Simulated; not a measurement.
# InP: the cost of one run

Method: DFT LDA, scalar-relativistic, plane waves, PAW.

28 further runs of the same task are left out: 28 set aside as unsound or not needed. Runs told in other sessions of the task aren't counted.

### 1 The structure to begin with

Symmetry: P-6m2, No. 187, hexagonal system. The conventional cell has a = 4.145 Å, b = 4.145 Å, c = 28.000 Å, α = 90.00°, β = 90.00°, γ = 120.00°. In (site symmetry -6m2) is surrounded by 3 P at 2.39 Å. P (site symmetry -6m2) is surrounded by 3 In at 2.39 Å.

As a file:

```
In P
1.0
     4.14500    0.00000    0.00000
    -2.07250    3.58968    0.00000
     0.00000    0.00000   28.00000
In P
1 1
Cartesian
  0.0000 2.3931 14.0000
  2.0725 1.1966 14.0000
```

This is the geometry of the first run shown, built on a cell relaxed beforehand with the same method.

### 2 What is varied

Atoms count from 1 in the order of the input.

The lattice constant and the buckling of a sheet are varied, nothing relaxed.

The axes are (1) lattice constant a of the sheet (both vectors scaled alike): 8 values from 3.879 to 4.345 Å; (2) buckling: height of In1 above P2: 8 values from 0.000 to 1.000 Å.

Nothing else is relaxed. Points are written as (first, second).

### 3 Point (4.145 Å, 0.000 Å)

The sheet is isolated along c: the input cuts the Coulomb interaction between periodic copies.

File input.yaml:

```yaml
crystal:
  lattice:
    - [4.145, 0.0, 0.0]
    - [-2.0725, 3.5896752987, 0.0]
    - [0.0, 0.0, 28.0]
  atoms:
    - { symbol: In, position: [0.3333333333, 0.6666666667, 0.5] }
    - { symbol: P, position: [0.6666666667, 0.3333333333, 0.5] }
  periodic: [true, true, false]
basis:
  ecutwfc: 420
kpoints:
  mp_grid: { grid: [9, 9, 1] }
hamiltonian:
  xc: lda
  pseudopotentials: { kind: paw, paw: { folder: soft_1 } }
scf:
  occupations: { method: gaussian, width: 0.02 }
output:
  forces: true
  stress: true
  eigenvalues: true
  write_density: true
  write_potential: true
  elf: true
  volumetric_format: npy
```

Launch:

```console
$ dft run input.yaml --threads 1 --pin off --max-ram 3072MiB --backend cpu --events-out ev --progress --plain --runs-dir out
```

Q: Estimate wall time and peak memory on 1 thread of Arm Neoverse V1, shared host.

About 9.7 s, with a peak of 0.42 GiB.
